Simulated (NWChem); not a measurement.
# ethylene glycol (C$_{2}$H$_{6}$O$_{2}$); SMILES OCCO

```xyz
10

O     -0.5831    -1.3076    -0.1812
C      0.5992    -0.6760     0.2547
C      0.5553     0.7329    -0.2941
O     -0.5948     1.3990     0.1348
H     -0.7096    -2.1191     0.3178
H      0.6451    -0.6296     1.3599
H      1.5076    -1.1991    -0.1046
H      1.4342     1.2977     0.0561
H      0.6160     0.6830    -1.4015
H     -1.3174     0.7746    -0.0138
```
Atoms are numbered in this order, from 1.

Program: NWChem. The geometry was optimised at PBE0/def2-SVP. Solvent water, SMD (1 M gas to 1 M solution), gas-phase geometry.

```csv
level,basis functions,solvation free energy (kcal/mol),cavity-dispersion-structure term (kcal/mol),dipole in solution (D),relative time
B3LYP/STO-3G,26,-3.9,2.5,2.42,1
B3LYP/def2-SVP,86,-7.4,2.5,3.25,3
B3LYP/def2-SVPD,134,-8.1,2.5,3.54,10
B3LYP/def2-TZVP,160,-8.0,2.5,3.42,20
B3LYP/def2-TZVPD,208,-7.7,2.5,3.45,20
B3LYP/def2-TZVPP,208,-7.7,2.5,3.39,20
```

Times are rough ratios from one shared machine.
